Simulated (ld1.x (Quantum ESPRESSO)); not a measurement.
# Cerium: generating and testing an ultrasoft potential

Task: generate the file, and judge it by its errors in other configurations, its logarithmic derivatives, its ghosts and its cutoff.

Program: ld1.x (Quantum ESPRESSO) 7.5. Reference atom: PBE, scalar-relativistic, spherical and spin-unpolarised. All values are calculated.

### 1 Starting point

The settings as typed:

```json
{
  "element": "cerium (Ce, Z = 58)",
  "type": "ultrasoft",
  "frozen core": "[Kr]",
  "valence charge": "22",
  "reference configuration": "4d10 4f1 5s2 5p6 5d1 6s2 6p0",
  "partial waves": "5s (bound): rcut 1.95, rcutus 2.10 bohr; 6s (bound): rcut 1.95, rcutus 2.10 bohr; 5p (bound): rcut 2.30, rcutus 2.55 bohr; 6p (bound, empty): rcut 2.30, rcutus 2.55 bohr; 4d (bound): rcut 1.10, rcutus 1.40 bohr; 5d (bound): rcut 1.10, rcutus 1.40 bohr; 4f (bound): rcut 1.15, rcutus 1.45 bohr; 4f channel at 1.5 Ry: rcut 1.15, rcutus 1.45 bohr",
  "local potential": "all-electron potential smoothed inside 1.25 bohr (lloc = -1)",
  "core correction": "not asked for",
  "augmentation charge": "PSQ, inside the norm-conserving radii"
}
```

An earlier all-electron run gives the scale for the radii.

All-electron outer shells of the reference configuration (PBE, scalar-relativistic, ld1.x):

```
shell  level (eV)  outermost node (bohr)  outermost maximum (bohr)
   4s     -280.95                   0.33                      0.59
   4p     -211.06                   0.33                      0.62
   4d     -110.49                   0.31                      0.66
   5s      -40.59                   0.75                      1.37
   5p      -23.22                   0.81                      1.55
   4f       -5.38                      –                      0.71
   6s       -3.74                   1.82                      3.72
   5d       -3.06                   0.92                      2.15
   6p       -1.35                   2.16                      4.90
```

### 2 Generating the potential

Ce.in

```
 &input
   title='Ce', zed=58., rel=1, dft='PBE', iswitch=3,
   config='[Xe] 4f1 5d1 6s2 6p0',
   nld=4, rlderiv=2.75, eminld=-10.0, emaxld=5.0, deld=0.04
 /
 &inputp
   pseudotype=3, tm=.true., lloc=-1, rcloc=1.25,
   nlcc=.false.,
   which_augfun='PSQ', rmatch_augfun_nc=.true.,
   file_pseudopw='Ce.UPF', file_wfcaegen='ae.wfc', file_wfcncgen='nc.wfc', file_beta='beta', file_chi='chi', file_wfcusgen='us.wfc'
 /
8
5S  1  0   2.00   0.00  1.95  2.10  0.0
6S  2  0   2.00   0.00  1.95  2.10  0.0
5P  2  1   6.00   0.00  2.30  2.55  0.0
6P  3  1   0.00   0.00  2.30  2.55  0.0
4D  3  2  10.00   0.00  1.10  1.40  0.0
5D  4  2   1.00   0.00  1.10  1.40  0.0
4F  4  3   1.00   0.00  1.15  1.45  0.0
4F  4  3   0.00   1.50  1.15  1.45  0.0
 &test
   configts(1)='4d10 4f1 5s2 5p6 5d1 6s2 6p0'
 /
```

On the command line:

```
$ ld1.x < Ce.in > Ce.out
```

Output in Ce.out (without the banner and most projector matrices):

```text
     Program LD1 v.7.5
     --------------------------- All-electron run ----------------------------

     Ce
     scalar relativistic calculation

     atomic number is 58.00
     dft =PBE   lsd =0 sic =0 latt =0  beta=0.20 tr2=1.0E-14
     Exchange-correlation= PBE
                           (   1   4   3   4   0   0   0)
     mesh =1255 r(mesh) = 100.94310 a.u. xmin = -7.00 dx = 0.01250
     1 Ry =  13.60569312 eV, c = 137.03599908

     n l     nl                  e(Ry)          e(Ha)          e(eV)
     1 0     1S 1( 2.00)     -2959.8822     -1479.9411    -40271.2494
     2 0     2S 1( 2.00)      -473.9186      -236.9593     -6447.9906
     2 1     2P 1( 6.00)      -424.4245      -212.2122     -5774.5890
     3 0     3S 1( 2.00)      -102.0511       -51.0255     -1388.4756
     3 1     3P 1( 6.00)       -86.3125       -43.1563     -1174.3417
     4 0     4S 1( 2.00)       -20.6496       -10.3248      -280.9523
     4 1     4P 1( 6.00)       -15.5126        -7.7563      -211.0600
     3 2     3D 1(10.00)       -63.9638       -31.9819      -870.2723
     5 0     5S 1( 2.00)        -2.9833        -1.4916       -40.5896
     5 1     5P 1( 6.00)        -1.7070        -0.8535       -23.2249
     4 2     4D 1(10.00)        -8.1205        -4.0602      -110.4850
     4 3     4F 1( 1.00)        -0.3955        -0.1978        -5.3816
     5 2     5D 1( 1.00)        -0.2248        -0.1124        -3.0589
     6 0     6S 1( 2.00)        -0.2752        -0.1376        -3.7445
     6 1     6P 1( 0.00)        -0.0991        -0.0495        -1.3482

     final scf error:  9.3E-15 reached in  34 iterations

     Etot =  -17720.920199 Ry,   -8860.460100 Ha, -241105.402090 eV

     Ekin =   18783.408991 Ry,    9391.704496 Ha,  255561.298541 eV
     Encl =  -42926.196824 Ry,  -21463.098412 Ha, -584040.660919 eV
     Eh   =    6840.264268 Ry,    3420.132134 Ha,   93066.536514 eV
     Exc  =    -418.396635 Ry,    -209.198318 Ha,   -5692.576226 eV

     normalization and overlap integrals

     s(1S/1S) =  1.000000  <r> =   0.0246  <r2> =    0.0008  r(max) =   0.0158
     s(2S/2S) =  1.000000  <r> =   0.1052  <r2> =    0.0131  r(max) =   0.0887
     s(2P/2P) =  1.000000  <r> =   0.0924  <r2> =    0.0104  r(max) =   0.0717
     s(3S/3S) =  1.000000  <r> =   0.2786  <r2> =    0.0887  r(max) =   0.2534
     s(3P/3P) =  1.000000  <r> =   0.2767  <r2> =    0.0887  r(max) =   0.2502
     s(4S/4S) =  1.000000  <r> =   0.6373  <r2> =    0.4581  r(max) =   0.5928
     s(4P/4P) =  1.000000  <r> =   0.6748  <r2> =    0.5175  r(max) =   0.6154
     s(3D/3D) =  1.000000  <r> =   0.2536  <r2> =    0.0758  r(max) =   0.2049
     s(5S/5S) =  1.000000  <r> =   1.5175  <r2> =    2.5863  r(max) =   1.3697
     s(5P/5P) =  1.000000  <r> =   1.7596  <r2> =    3.5093  r(max) =   1.5520
     s(4D/4D) =  1.000000  <r> =   0.7442  <r2> =    0.6422  r(max) =   0.6551
     s(4F/4F) =  1.000000  <r> =   1.1051  <r2> =    1.6272  r(max) =   0.7061
     s(5D/5D) =  1.000000  <r> =   2.9518  <r2> =   10.5529  r(max) =   2.1480
     s(6S/6S) =  1.000000  <r> =   4.3478  <r2> =   21.4049  r(max) =   3.7231
     s(6P/6P) =  1.000000  <r> =   5.9220  <r2> =   40.2248  r(max) =   4.9016

     ------------------------ End of All-electron run ------------------------

     --------------------- Generating US pseudopotential ---------------------

      Generating local potential from pseudized AE potential:
      Matching radius rcloc =   1.2500

      Local pseudo, rcloc= 1.239 Estimated cut-off energy=    15.97 Ry
      Wfc-us  5S rcutus= 2.095  Estimated cut-off energy=    12.09 Ry
      Wfc-us  6S rcutus= 2.095  Estimated cut-off energy=    22.76 Ry
      Wfc-us  5P rcutus= 2.559  Estimated cut-off energy=    12.90 Ry
      Wfc-us  6P rcutus= 2.559  Estimated cut-off energy=    23.14 Ry
      Wfc-us  4D rcutus= 1.404  Estimated cut-off energy=    63.18 Ry
      Wfc-us  5D rcutus= 1.404  Estimated cut-off energy=    51.62 Ry
      Wfc-us  4F rcutus= 1.440  Estimated cut-off energy=    76.03 Ry
      Wfc-us  4F rcutus= 1.440  Estimated cut-off energy=   116.24 Ry

     Q pseudized with Bessel functions
     Expected ecutrho=     432.4245 due to l1=  2   l2=  3

     ------------------- End of pseudopotential generation -------------------

     [... the all-electron block is printed once more ...]


     Computing logarithmic derivative in   2.74101
     Computing logarithmic derivative in   2.74101
     Computing the partial wave expansion
     R is outside the sphere for l=    0 j= 0.00
     R is outside the sphere for l=    0 j= 0.00
     R is outside the sphere for l=    1 j= 0.00
     R is outside the sphere for l=    1 j= 0.00
     R is outside the sphere for l=    2 j= 0.00
     R is outside the sphere for l=    2 j= 0.00
     R is outside the sphere for l=    3 j= 0.00
     R is outside the sphere for l=    3 j= 0.00

     ---------------------- Testing the pseudopotential ----------------------

     Ce
     scalar relativistic calculation

     atomic number is 58.00   valence charge is 22.00
     dft =PBE   lsd =0 sic =0 latt =0  beta=0.20 tr2=1.0E-14
     mesh =1255 r(mesh) = 100.94310 xmin = -7.00 dx = 0.01250

     n l     nl             e AE (Ry)        e PS (Ry)    De AE-PS (Ry)
     3 2     4D   1(10.00)       -8.12049       -8.12046       -0.00003
     4 3     4F   1( 1.00)       -0.39554       -0.39551       -0.00003
     1 0     5S   1( 2.00)       -2.98328       -2.98325       -0.00003
     2 1     5P   1( 6.00)       -1.70700       -1.70697       -0.00003
     4 2     5D   1( 1.00)       -0.22482       -0.22478       -0.00004
     2 0     6S   1( 2.00)       -0.27522       -0.27521       -0.00001
     3 1     6P   1( 0.00)       -0.09909       -0.09909       -0.00000

     eps = 7.7E-15  iter =  9

     Etot =  -17720.920199 Ry,   -8860.460100 Ha, -241105.402090 eV
     Etotps =  -415.863259 Ry,    -207.931630 Ha,   -5658.107885 eV

     Ekin =      79.262360 Ry,      39.631180 Ha,    1078.419349 eV
     Encl =    -898.186783 Ry,    -449.093392 Ha,  -12220.453740 eV
     Ehrt =     327.130411 Ry,     163.565206 Ha,    4450.835985 eV
     Ecxc =     -32.221799 Ry,     -16.110900 Ha,    -438.399912 eV
     Epseu=     108.152552 Ry,      54.076276 Ha,    1471.490434 eV

     ---------------------- End of pseudopotential test ----------------------
```

Run time: 1.8 s. Hardware: 1 thread of Neoverse-V1, shared host. This counts the later configuration tests of the new file too.

Partial waves on a coarse radial grid (AE all-electron, PS pseudo):

```tsv
r (bohr)	4f AE	4f PS
0.128	0.0809	0.0011
0.255	0.3719	0.0163
0.382	0.6678	0.0716
0.510	0.8602	0.1869
0.638	0.9423	0.3548
0.765	0.9466	0.5364
0.893	0.9067	0.6844
1.020	0.8456	0.7595
1.148	0.7760	0.7580
1.275	0.7062	0.7058
1.402	0.6388	0.6389
1.530	0.5749	0.5749
1.658	0.5158	0.5158
1.785	0.4622	0.4622
1.912	0.4135	0.4135
2.040	0.3694	0.3694
2.168	0.3300	0.3300
2.295	0.2951	0.2951
2.422	0.2640	0.2640
2.550	0.2363	0.2363
2.678	0.2117	0.2117
2.805	0.1900	0.1900
2.932	0.1708	0.1708
3.060	0.1537	0.1537
3.188	0.1384	0.1384
3.315	0.1250	0.1250
```

### 3 Configuration tests

Ce.test.in

```
 &input
   title='Ce', zed=58., rel=1, dft='PBE', iswitch=2,
   config='[Xe] 4f1 5d1 6s2 6p0'
 /
 &test
   file_pseudo='Ce.UPF', nconf=8,
   configts(1)='4d10 4f1 5s2 5p6 5d1 6s2 6p0',
   configts(2)='4d10 4f1 5s2 5p6 5d1 6s1 6p0',
   configts(3)='4d10 4f1 5s2 5p6 5d1 6s0 6p0',
   configts(4)='4d10 4f1 5s2 5p6 5d0 6s0 6p0',
   configts(5)='4d10 4f2 5s2 5p6 5d1 6s0 6p0',
   configts(6)='4d10 4f1 5s2 5p6 5d0 6s2 6p0',
   configts(7)='4d9 4f1 5s2 5p6 5d1 6s2 6p0',
   configts(8)='4d10 4f1 5s2 5p6 5d1 6s1.5 6p0'
 /
```

On the command line:

```
$ ld1.x < Ce.test.in > Ce.test.out
```

Ce.test.out, the pseudopotential blocks, shortened:

```text
     ---------------------- Testing the pseudopotential ----------------------

     Ce
     scalar relativistic calculation

     atomic number is 58.00   valence charge is 22.00
     dft =PBE   lsd =0 sic =0 latt =0  beta=0.20 tr2=1.0E-14
     mesh =1255 r(mesh) = 100.94310 xmin = -7.00 dx = 0.01250

     n l     nl             e AE (Ry)        e PS (Ry)    De AE-PS (Ry)
     3 2     4D   1(10.00)       -8.12049       -8.12046       -0.00003
     4 3     4F   1( 1.00)       -0.39554       -0.39551       -0.00003
     1 0     5S   1( 2.00)       -2.98328       -2.98325       -0.00003
     2 1     5P   1( 6.00)       -1.70700       -1.70697       -0.00003
     4 2     5D   1( 1.00)       -0.22482       -0.22478       -0.00004
     2 0     6S   1( 2.00)       -0.27522       -0.27521       -0.00001
     3 1     6P   1( 0.00)       -0.09909       -0.09909       -0.00000

     eps = 6.7E-15  iter =  9

     Etot =  -17720.920199 Ry,   -8860.460100 Ha, -241105.402089 eV
     Etotps =  -415.863259 Ry,    -207.931630 Ha,   -5658.107886 eV

     Ekin =      79.262360 Ry,      39.631180 Ha,    1078.419349 eV
     Encl =    -898.186783 Ry,    -449.093392 Ha,  -12220.453742 eV
     Ehrt =     327.130411 Ry,     163.565206 Ha,    4450.835986 eV
     Ecxc =     -32.221799 Ry,     -16.110900 Ha,    -438.399913 eV
     Epseu=     108.152552 Ry,      54.076276 Ha,    1471.490434 eV

     ---------------------- End of pseudopotential test ----------------------

     ---------------------- Testing the pseudopotential ----------------------

     Ce
     [...]
     n l     nl             e AE (Ry)        e PS (Ry)    De AE-PS (Ry)
     3 2     4D   1(10.00)       -8.55574       -8.55339       -0.00234
     4 3     4F   1( 1.00)       -0.82941       -0.82785       -0.00156
     1 0     5S   1( 2.00)       -3.41721       -3.41666       -0.00055
     2 1     5P   1( 6.00)       -2.13984       -2.13936       -0.00048
     4 2     5D   1( 1.00)       -0.62936       -0.62911       -0.00025
     2 0     6S   1( 1.00)       -0.62399       -0.62399       -0.00000
     3 1     6P   1( 0.00)       -0.40113       -0.40025       -0.00088

     eps = 5.4E-16  iter = 16

     Etot =  -17720.474066 Ry,   -8860.237033 Ha, -241099.332135 eV
     Etotps =  -415.417034 Ry,    -207.708517 Ha,   -5652.036688 eV
     dEtot_ae =       0.446133 Ry
     dEtot_ps =       0.446225 Ry,   Delta E=      -0.000091 Ry

     [...]
     ---------------------- End of pseudopotential test ----------------------
```

6 tests gave no usable energy difference (4d10 4f1 5s2 5p6 5d1 6s0 6p0; 4d10 4f1 5s2 5p6 5d0 6s0 6p0; 4d10 4f2 5s2 5p6 5d1 6s0 6p0; 4d10 4f1 5s2 5p6 5d0 6s2 6p0; others); the test run stopped with "negative norm?".

Excitation and ionisation energies from 4d10 4f1 5s2 5p6 5d1 6s2 6p0, with the error of the potential.

```tsv
valence configuration	charge	ΔE all-electron (eV)	error AE − PS (meV)
4d10 4f1 5s2 5p6 5d1 6s1 6p0	+1	6.070	-1.2
```

### 4 Logarithmic derivatives

Taken from the files of the generation run. The phase is arctan(r·u′/u) with u = r·R, unwrapped, with energies in Ry. A pole is an energy at which the radial function vanishes at the test radius. The pseudo phase is shifted by a multiple of π to meet the all-electron one at the reference energy. Levels narrower than the energy grid can be missing from the poles. Left out: p, where the overlap operator is not positive , so their phases aren't trusted. The last column is the largest difference on the grid between −1 and +1 Ry.

```tsv
channel	radius (bohr)	reference (Ry)	poles AE	poles PS	window around the reference with phases within 0.05 rad (Ry)	largest difference near zero (rad)
s	2.74	-0.28	-2.79, 4.17	-2.79, 3.98	the whole range	0.006
d	2.74	-0.22	-8.12, 1.00	-8.12, 1.00	below 3.4	0.000
f	2.74	-0.40	-0.31, 3.98	-0.31, 3.98	the whole range	0.000
```

Phases (rad) along the scan:

```tsv
E (Ry)	s AE	s PS	d AE	d PS
-10.00	1.446	1.446	1.453	1.453
-9.52	1.443	1.443	1.450	1.450
-9.04	1.439	1.439	1.446	1.446
-8.56	1.434	1.434	1.442	1.442
-8.08	1.429	1.429	-1.699	-1.699
-7.60	1.423	1.423	-1.707	-1.707
-7.12	1.417	1.417	-1.712	-1.712
-6.64	1.409	1.409	-1.717	-1.717
-6.16	1.401	1.400	-1.724	-1.724
-5.68	1.389	1.389	-1.731	-1.731
-5.20	1.375	1.375	-1.739	-1.739
-4.72	1.356	1.356	-1.748	-1.748
-4.24	1.325	1.325	-1.760	-1.760
-3.76	1.261	1.261	-1.774	-1.774
-3.28	0.877	0.877	-1.791	-1.791
-2.80	-1.565	-1.565	-1.814	-1.814
-2.32	-1.717	-1.717	-1.847	-1.847
-1.84	-1.780	-1.781	-1.898	-1.898
-1.36	-1.837	-1.837	-1.989	-1.989
-0.88	-1.909	-1.909	-2.210	-2.210
-0.40	-2.022	-2.022	-3.100	-3.100
0.08	-2.245	-2.245	-4.295	-4.295
0.56	-2.812	-2.815	-4.598	-4.598
1.04	-3.769	-3.776	-4.719	-4.720
1.52	-4.259	-4.265	-4.796	-4.797
2.00	-4.456	-4.462	-4.862	-4.864
2.48	-4.557	-4.563	-4.937	-4.943
2.96	-4.619	-4.626	-5.048	-5.063
3.44	-4.663	-4.672	-5.268	-5.327
3.92	-4.697	-4.708	-5.893	-6.170
4.40	-4.726	-4.740	-6.987	-7.214
4.88	-4.752	-4.773	-7.439	-7.549
```

### 5 Plane-wave convergence, by spherical Bessel functions

A separate test, outside the generator: the pseudo-atom's Hamiltonian at the reference potential is diagonalised in spherical Bessel functions j_l(qr) that vanish at 20 bohr, with q² up to the cutoff.

No cutoffs are read. The overlap operator is not positive in p (lowest eigenvalue -0.147), so the test is not defined there. Ghost test: ghost state, bound below the all-electron valence or empty levels of the same l: s at -256.9 eV (p not tested).

### 6 Summary of results

| quantity | value |
| --- | --- |
| cutoffs | not determined |
| bound ghosts | s at -256.91 eV |
| largest test error (AE − PS) | -1.2 meV, for 4d10 4f1 5s2 5p6 5d1 6s1 6p0 (6 tests unsolved) |
| largest phase difference near zero energy, channels read | 0.006 rad |
| lowest eigenvalue of the overlap (Bessel basis) | -0.147 (p) |
| density cutoff estimated by the generator | 432 Ry |

In words: It has a bound ghost (s), a state that the atom doesn't have, and that rules the file out. The overlap operator is not positive definite in p, so a plane-wave run would break down once the basis is large enough. The worst unpolarised test, 4d10 4f1 5s2 5p6 5d1 6s1 6p0, is off by 1.2 meV on 6.1 eV; by total energies transferability rates as very good where solved. Atomic tests can pass in spite of a ghost, since they solve only for the levels asked. The test run broke off, so later configurations gave nothing; the verdict rests on few tests. No cutoffs are read. Near zero energy the phases of the channels with partial waves that could be evaluated agree within 0.006 rad.
